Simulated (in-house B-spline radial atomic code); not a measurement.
**Db⁴⁵⁺: excited configurations in jj coupling**

How much energy does it take to promote electrons of Db⁴⁵⁺ to other shells? Each configuration is solved by itself and compared with the reference.

Program: in-house B-spline radial atomic code version 1. Level of theory: Dirac-Hartree-Fock, average of configuration, Fermi nucleus, basis-set limit. These are calculated values, not measurements, unless marked.

### 1 What is computed

- element: dubnium (Z = 105)
- charge: +45
- electrons: 60
- configuration: 1s2 2s2 2p6 3s2 3p6 3d10 4s2 4p6 4d10 4f14
- Hamiltonian: Dirac-Coulomb
- nucleus: Fermi, rms radius 5.960 fm

The configuration is taken from the isoelectronic series, and need not be the lowest at this charge.

Input settings:

```ini
Z = 105
electrons = 60.0
configuration = 1s2 2s2 2p6 3s2 3p6 3d10 4s2 4p6 4d10 4f14
hamiltonian = dirac
method = hf
spin_polarised = False
nucleus = fermi
rms_radius = 5.959947587995139
mass_number = 268
atomic_mass = 268.125669
speed_of_light = 137.035999084
```

The reference is known from an earlier run: -38563.925719 hartree in all. Up to eight levels, counted from the top:

| orbital | occupation | energy (eV) | <r> (bohr) |
| --- | --- | --- | --- |
| 3d5/2 | 6 | -6899.07 | 0.1193 |
| 4s1/2 | 2 | -4002.05 | 0.2542 |
| 4p1/2 | 2 | -3783.75 | 0.2502 |
| 4p3/2 | 4 | -3254.43 | 0.2865 |
| 4d3/2 | 4 | -2915.45 | 0.2775 |
| 4d5/2 | 6 | -2822.13 | 0.2876 |
| 4f5/2 | 6 | -2382.17 | 0.2653 |
| 4f7/2 | 8 | -2355.16 | 0.2700 |

### 2 Configuration 1s2 2s2 2p6 3s2 3p6 3d10 4s2 4p6 4d10 4f-5 4f+8 5p-1

In configurations, a minus sign after the shell means j = l − 1/2 and a plus sign j = l + 1/2; the count of electrons follows.

The settings differ from step 1 so:

```diff
@@ -2,3 +2,3 @@
 electrons = 60.0
-configuration = 1s2 2s2 2p6 3s2 3p6 3d10 4s2 4p6 4d10 4f14
+configuration = 1s2 2s2 2p6 3s2 3p6 3d10 4s2 4p6 4d10 4f-5 4f+8 5p-1
 hamiltonian = dirac
```

Results of the run (chosen fields of its result record, rounded):

```text
{
  "status": "converged",
  "scf [iteration, energy, orbital gradient]": [
    [1, -38327.2848991, 9.73],
    [2, -38527.3109226, 2.8],
    [3, -38544.9467888, 1.0],
    [4, -38547.2137282, 0.354],
    [5, -38547.4986711, 0.104],
    [6, -38547.5295534, 0.00273],
    [7, -38547.5295661, 4.18e-05],
    [8, -38547.5295661, 7.52e-07]
  ],
  "energy [hartree]": {"total": -38547.5295661, "kinetic": 51813.507207, "nuclear": -99663.5564661, "coulomb": 9826.77492543, "exact_exchange": -524.255232514},
  "breit [hartree]": {"gaunt": 67.82274, "retardation": -6.941755, "frequency_dependence": -1.881136},
  "qed [hartree]": {"self_energy": 61.89365, "uehling": -19.41572, "wichmann_kroll": 1.175811},
  "recoil [hartree]": 0.04163379,
  "total_with_corrections [hartree]": -38444.8343374,
  "orbitals [hartree, bohr; first row names the columns]": [
    ["name", "occ", "eps", "<r>"],
    ["1s1/2", 2.0, -6020.512, 0.011059],
    ["2s1/2", 2.0, -1246.0414, 0.045442],
    ["2p1/2", 2.0, -1209.3115, 0.035963],
    ["2p3/2", 4.0, -930.52549, 0.04809],
    ["3s1/2", 2.0, -377.16179, 0.11912],
    ["3p1/2", 2.0, -360.21072, 0.11089],
    ["3p3/2", 4.0, -292.90843, 0.13226],
    ["3d3/2", 4.0, -267.00799, 0.11321],
    ["3d5/2", 6.0, -254.76272, 0.11928],
    ["4s1/2", 2.0, -147.96018, 0.25365],
    ["4p1/2", 2.0, -139.94055, 0.24952],
    ["4p3/2", 4.0, -120.3778, 0.28571],
    ["4d3/2", 4.0, -107.8279, 0.27672],
    ["4d5/2", 6.0, -104.49611, 0.28652],
    ["4f5/2", 5.0, -88.404352, 0.26387],
    ["4f7/2", 8.0, -87.445654, 0.26836],
    ["5p1/2", 1.0, -71.003233, 0.47418]
  ],
  "sum_r [bohr^k]": {"-1": 949.64, "1": 11.45055, "2": 3.205905},
  "energy_minus_base [hartree]": 16.3961528,
  "energy_minus_base_with_corrections [hartree]": 16.4985413
}
```

It took 1 s on 1 thread, shared host.

energy_minus_base is the energy less that of the reference run.

### 3 Run with 1s2 2s2 2p6 3s2 3p6 3d10 4s2 4p6 4d10 4f-5 4f+8 7d-1

The settings differ from step 2 so:

```diff
@@ -2,3 +2,3 @@
 electrons = 60.0
-configuration = 1s2 2s2 2p6 3s2 3p6 3d10 4s2 4p6 4d10 4f-5 4f+8 5p-1
+configuration = 1s2 2s2 2p6 3s2 3p6 3d10 4s2 4p6 4d10 4f-5 4f+8 7d-1
 hamiltonian = dirac
```

Result record:

```text
{
  "status": "converged",
  "scf [iteration, energy, orbital gradient]": [
    [1, -38280.5192329, 8.79],
    [2, -38483.6013779, 2.51],
    [3, -38500.8029283, 0.865],
    [4, -38503.044769, 0.309],
    [5, -38503.3322013, 0.0892],
    [6, -38503.362296, 0.00242],
    [7, -38503.3623083, 4.41e-05],
    [8, -38503.3623083, 6.48e-07]
  ],
  "energy [hartree]": {"total": -38503.3623083, "kinetic": 51744.9811169, "nuclear": -99477.9913805, "coulomb": 9753.03849938, "exact_exchange": -523.390544083},
  "breit [hartree]": {"gaunt": 67.69389, "retardation": -6.928619, "frequency_dependence": -1.885696},
  "qed [hartree]": {"self_energy": 61.8735, "uehling": -19.40788, "wichmann_kroll": 1.17523},
  "recoil [hartree]": 0.04169902,
  "total_with_corrections [hartree]": -38400.8001738,
  "orbitals [hartree, bohr; first row names the columns]": [
    ["name", "occ", "eps", "<r>"],
    ["1s1/2", 2.0, -6022.1519, 0.011059],
    ["2s1/2", 2.0, -1247.4618, 0.04544],
    ["2p1/2", 2.0, -1210.7323, 0.035963],
    ["2p3/2", 4.0, -931.93625, 0.048086],
    ["3s1/2", 2.0, -378.45081, 0.11911],
    ["3p1/2", 2.0, -361.47317, 0.11089],
    ["3p3/2", 4.0, -294.18765, 0.13224],
    ["3d3/2", 4.0, -268.30225, 0.11318],
    ["3d5/2", 6.0, -256.05363, 0.11925],
    ["4s1/2", 2.0, -149.10998, 0.25348],
    ["4p1/2", 2.0, -141.04001, 0.24941],
    ["4p3/2", 4.0, -121.50233, 0.28536],
    ["4d3/2", 4.0, -108.94998, 0.27621],
    ["4d5/2", 6.0, -105.62347, 0.28608],
    ["4f5/2", 5.0, -89.546889, 0.2633],
    ["4f7/2", 8.0, -88.59318, 0.26783],
    ["7d3/2", 1.0, -26.81826, 1.2288]
  ],
  "sum_r [bohr^k]": {"-1": 947.8726, "1": 12.19096, "2": 4.636913},
  "energy_minus_base [hartree]": 60.5634106,
  "energy_minus_base_with_corrections [hartree]": 60.532705
}
```

It took 1 s on 1 thread, shared host.

Radial density 4πr²n(r) and radial functions P(r) = rR(r):

| r (bohr) | 4πr²n | 4f7/2 | 7d3/2 |
| --- | --- | --- | --- |
| 0.00130 | 64.54 | 0.0000 | 0.0002 |
| 0.00199 | 97.24 | 0.0000 | 0.0005 |
| 0.00305 | 135.4 | 0.0000 | 0.0014 |
| 0.00467 | 167.8 | 0.0000 | 0.0036 |
| 0.00715 | 177.7 | 0.0002 | 0.0093 |
| 0.0110 | 160.9 | 0.0011 | 0.0245 |
| 0.0168 | 153.3 | 0.0050 | 0.0613 |
| 0.0257 | 189.9 | 0.0213 | 0.1413 |
| 0.0394 | 203.9 | 0.0831 | 0.2790 |
| 0.0604 | 169.5 | 0.2790 | 0.4091 |
| 0.0925 | 203.9 | 0.7549 | 0.2956 |
| 0.142 | 153.9 | 1.5263 | -0.2383 |
| 0.217 | 142.5 | 2.0546 | -0.5046 |
| 0.333 | 94.42 | 1.6043 | 0.3712 |
| 0.510 | 9.678 | 0.5761 | 0.3309 |
| 0.781 | 0.7446 | 0.0623 | -0.8183 |
| 1.20 | 1.063 | 0.0010 | 1.0308 |
| 1.83 | 0.2667 | 0.0000 | 0.5164 |
| 2.81 | 9.911e-05 | 0.0000 | 0.0100 |
| 4.30 | 7.744e-10 | 0.0000 | 0.0000 |

Clear maxima of the radial density (full grid of the record): 0.0072, 0.032, 0.092, 0.22, 1.5 bohr.

### 4 Configuration 1s2 2s2 2p6 3s2 3p6 3d10 4s2 4p6 4d10 4f-6 4f+7 5g+1

The settings differ from step 3 so:

```diff
@@ -2,3 +2,3 @@
 electrons = 60.0
-configuration = 1s2 2s2 2p6 3s2 3p6 3d10 4s2 4p6 4d10 4f-5 4f+8 7d-1
+configuration = 1s2 2s2 2p6 3s2 3p6 3d10 4s2 4p6 4d10 4f-6 4f+7 5g+1
 hamiltonian = dirac
```

Result record:

```text
{
  "status": "converged",
  "scf [iteration, energy, orbital gradient]": [
    [1, -38299.0021489, 8.79],
    [2, -38501.2136544, 2.49],
    [3, -38519.0864804, 0.864],
    [4, -38521.3781654, 0.306],
    [5, -38521.6672175, 0.0896],
    [6, -38521.6981358, 0.00238],
    [7, -38521.6981497, 3.82e-05],
    [8, -38521.6981497, 1.55e-06],
    [9, -38521.6981497, 7.08e-08]
  ],
  "energy [hartree]": {"total": -38521.6981497, "kinetic": 51763.9938405, "nuclear": -99570.7773223, "coulomb": 9808.98176987, "exact_exchange": -523.896437795},
  "breit [hartree]": {"gaunt": 67.70082, "retardation": -6.92745, "frequency_dependence": -1.885183},
  "qed [hartree]": {"self_energy": 61.87021, "uehling": -19.40793, "wichmann_kroll": 1.175232},
  "recoil [hartree]": 0.04168891,
  "total_with_corrections [hartree]": -38419.1307502,
  "orbitals [hartree, bohr; first row names the columns]": [
    ["name", "occ", "eps", "<r>"],
    ["1s1/2", 2.0, -6021.2682, 0.011059],
    ["2s1/2", 2.0, -1246.5578, 0.045439],
    ["2p1/2", 2.0, -1209.8322, 0.035962],
    ["2p3/2", 4.0, -931.02986, 0.048085],
    ["3s1/2", 2.0, -377.49878, 0.1191],
    ["3p1/2", 2.0, -360.57895, 0.1109],
    ["3p3/2", 4.0, -293.19404, 0.13222],
    ["3d3/2", 4.0, -267.46106, 0.11323],
    ["3d5/2", 6.0, -255.02318, 0.11921],
    ["4s1/2", 2.0, -148.14614, 0.25354],
    ["4p1/2", 2.0, -140.1628, 0.24945],
    ["4p3/2", 4.0, -120.52256, 0.28555],
    ["4d3/2", 4.0, -108.14721, 0.27626],
    ["4d5/2", 6.0, -104.59266, 0.28644],
    ["4f5/2", 6.0, -88.642831, 0.26346],
    ["4f7/2", 7.0, -87.625194, 0.26827],
    ["5g9/2", 1.0, -44.175968, 0.54541]
  ],
  "sum_r [bohr^k]": {"-1": 948.7563, "1": 11.51023, "2": 3.275846},
  "energy_minus_base [hartree]": 42.2275692,
  "energy_minus_base_with_corrections [hartree]": 42.2021285
}
```

It took 1.3 s on 1 thread, shared host.

### 5 Configuration 1s2 2s2 2p6 3s2 3p6 3d10 4s2 4p6 4d10 4f-6 4f+7 5d+1

The settings differ from step 4 so:

```diff
@@ -2,3 +2,3 @@
 electrons = 60.0
-configuration = 1s2 2s2 2p6 3s2 3p6 3d10 4s2 4p6 4d10 4f-6 4f+7 5g+1
+configuration = 1s2 2s2 2p6 3s2 3p6 3d10 4s2 4p6 4d10 4f-6 4f+7 5d+1
 hamiltonian = dirac
```

Result record:

```text
{
  "status": "converged",
  "scf [iteration, energy, orbital gradient]": [
    [1, -38313.646982, 8.76],
    [2, -38514.3393337, 2.49],
    [3, -38532.3243512, 0.859],
    [4, -38534.6314053, 0.304],
    [5, -38534.9201486, 0.0903],
    [6, -38534.9517195, 0.00256],
    [7, -38534.9517344, 5.29e-05],
    [8, -38534.9517344, 1.29e-06],
    [9, -38534.9517344, 6.27e-08]
  ],
  "energy [hartree]": {"total": -38534.9517344, "kinetic": 51777.4884872, "nuclear": -99603.2964492, "coulomb": 9814.8756632, "exact_exchange": -524.01943561},
  "breit [hartree]": {"gaunt": 67.74218, "retardation": -6.934668, "frequency_dependence": -1.885672},
  "qed [hartree]": {"self_energy": 61.87033, "uehling": -19.40721, "wichmann_kroll": 1.175189},
  "recoil [hartree]": 0.04170267,
  "total_with_corrections [hartree]": -38432.3498792,
  "orbitals [hartree, bohr; first row names the columns]": [
    ["name", "occ", "eps", "<r>"],
    ["1s1/2", 2.0, -6020.9499, 0.011059],
    ["2s1/2", 2.0, -1246.2686, 0.045441],
    ["2p1/2", 2.0, -1209.523, 0.035963],
    ["2p3/2", 4.0, -930.75411, 0.048088],
    ["3s1/2", 2.0, -377.34434, 0.11912],
    ["3p1/2", 2.0, -360.40802, 0.11092],
    ["3p3/2", 4.0, -293.06219, 0.13226],
    ["3d3/2", 4.0, -267.28765, 0.11327],
    ["3d5/2", 6.0, -254.87768, 0.11924],
    ["4s1/2", 2.0, -148.14468, 0.25361],
    ["4p1/2", 2.0, -140.15402, 0.24955],
    ["4p3/2", 4.0, -120.53063, 0.28563],
    ["4d3/2", 4.0, -108.14938, 0.27641],
    ["4d5/2", 6.0, -104.60574, 0.28649],
    ["4f5/2", 6.0, -88.639797, 0.26368],
    ["4f7/2", 7.0, -87.600159, 0.26834],
    ["5d5/2", 1.0, -57.434037, 0.54735]
  ],
  "sum_r [bohr^k]": {"-1": 949.066, "1": 11.51608, "2": 3.286143},
  "energy_minus_base [hartree]": 28.9739845,
  "energy_minus_base_with_corrections [hartree]": 28.9829995
}
```

It took 0.98 s on 1 thread, shared host.

### 6 Run with 1s2 2s2 2p6 3s2 3p6 3d10 4s2 4p6 4d10 4f-6 4f+7 8s1

The settings differ from step 5 so:

```diff
@@ -2,3 +2,3 @@
 electrons = 60.0
-configuration = 1s2 2s2 2p6 3s2 3p6 3d10 4s2 4p6 4d10 4f-6 4f+7 5d+1
+configuration = 1s2 2s2 2p6 3s2 3p6 3d10 4s2 4p6 4d10 4f-6 4f+7 8s1
 hamiltonian = dirac
```

Result record:

```text
{
  "status": "converged",
  "scf [iteration, energy, orbital gradient]": [
    [1, -38277.1679734, 8.79],
    [2, -38480.8257529, 2.48],
    [3, -38497.8647352, 0.891],
    [4, -38500.0939008, 0.319],
    [5, -38500.3819322, 0.0895],
    [6, -38500.4116174, 0.0024],
    [7, -38500.4116292, 4.69e-05],
    [8, -38500.4116292, 1.22e-06],
    [9, -38500.4116292, 5.56e-08]
  ],
  "energy [hartree]": {"total": -38500.4116292, "kinetic": 51747.4997947, "nuclear": -99468.3677984, "coulomb": 9743.86780452, "exact_exchange": -523.411429951},
  "breit [hartree]": {"gaunt": 67.71551, "retardation": -6.928101, "frequency_dependence": -1.885007},
  "qed [hartree]": {"self_energy": 61.88679, "uehling": -19.4134, "wichmann_kroll": 1.175536},
  "recoil [hartree]": 0.04170247,
  "total_with_corrections [hartree]": -38397.8186059,
  "orbitals [hartree, bohr; first row names the columns]": [
    ["name", "occ", "eps", "<r>"],
    ["1s1/2", 2.0, -6022.2958, 0.011059],
    ["2s1/2", 2.0, -1247.6216, 0.045439],
    ["2p1/2", 2.0, -1210.8846, 0.035963],
    ["2p3/2", 4.0, -932.09235, 0.048086],
    ["3s1/2", 2.0, -378.60562, 0.11911],
    ["3p1/2", 2.0, -361.67738, 0.11091],
    ["3p3/2", 4.0, -294.30253, 0.13223],
    ["3d3/2", 4.0, -268.56034, 0.11324],
    ["3d5/2", 6.0, -256.12515, 0.11922],
    ["4s1/2", 2.0, -149.27476, 0.25347],
    ["4p1/2", 2.0, -141.29032, 0.24939],
    ["4p3/2", 4.0, -121.62598, 0.28538],
    ["4d3/2", 4.0, -109.26318, 0.2761],
    ["4d5/2", 6.0, -105.68286, 0.28617],
    ["4f5/2", 6.0, -89.763079, 0.26325],
    ["4f7/2", 7.0, -88.709554, 0.26788],
    ["8s1/2", 1.0, -22.8841, 1.5119]
  ],
  "sum_r [bohr^k]": {"-1": 947.7811, "1": 12.46963, "2": 5.486157},
  "energy_minus_base [hartree]": 63.5140897,
  "energy_minus_base_with_corrections [hartree]": 63.5142729
}
```

Wall time 0.96 s (1 thread, shared host).

### 7 The excitation energies

| net move | configuration | energy above the reference (eV) | with Breit, QED, recoil (eV) | largest <r> (bohr) |
| --- | --- | --- | --- | --- |
| 4f5/2 → 5p1/2 | 1s2 2s2 2p6 3s2 3p6 3d10 4s2 4p6 4d10 4f-5 4f+8 5p-1 | 446.16 | 448.95 | 0.474 |
| 4f7/2 → 5d5/2 | 1s2 2s2 2p6 3s2 3p6 3d10 4s2 4p6 4d10 4f-6 4f+7 5d+1 | 788.42 | 788.67 | 0.547 |
| 4f7/2 → 5g9/2 | 1s2 2s2 2p6 3s2 3p6 3d10 4s2 4p6 4d10 4f-6 4f+7 5g+1 | 1149.07 | 1148.38 | 0.545 |
| 4f5/2 → 7d3/2 | 1s2 2s2 2p6 3s2 3p6 3d10 4s2 4p6 4d10 4f-5 4f+8 7d-1 | 1648.01 | 1647.18 | 1.23 |
| 4f7/2 → 8s | 1s2 2s2 2p6 3s2 3p6 3d10 4s2 4p6 4d10 4f-6 4f+7 8s1 | 1728.31 | 1728.31 | 1.51 |

The energies run from 446.16 eV (4f5/2 → 5p1/2) to 1728.31 eV (4f7/2 → 8s). These are averages over configurations, without correlation, not spectroscopic levels.
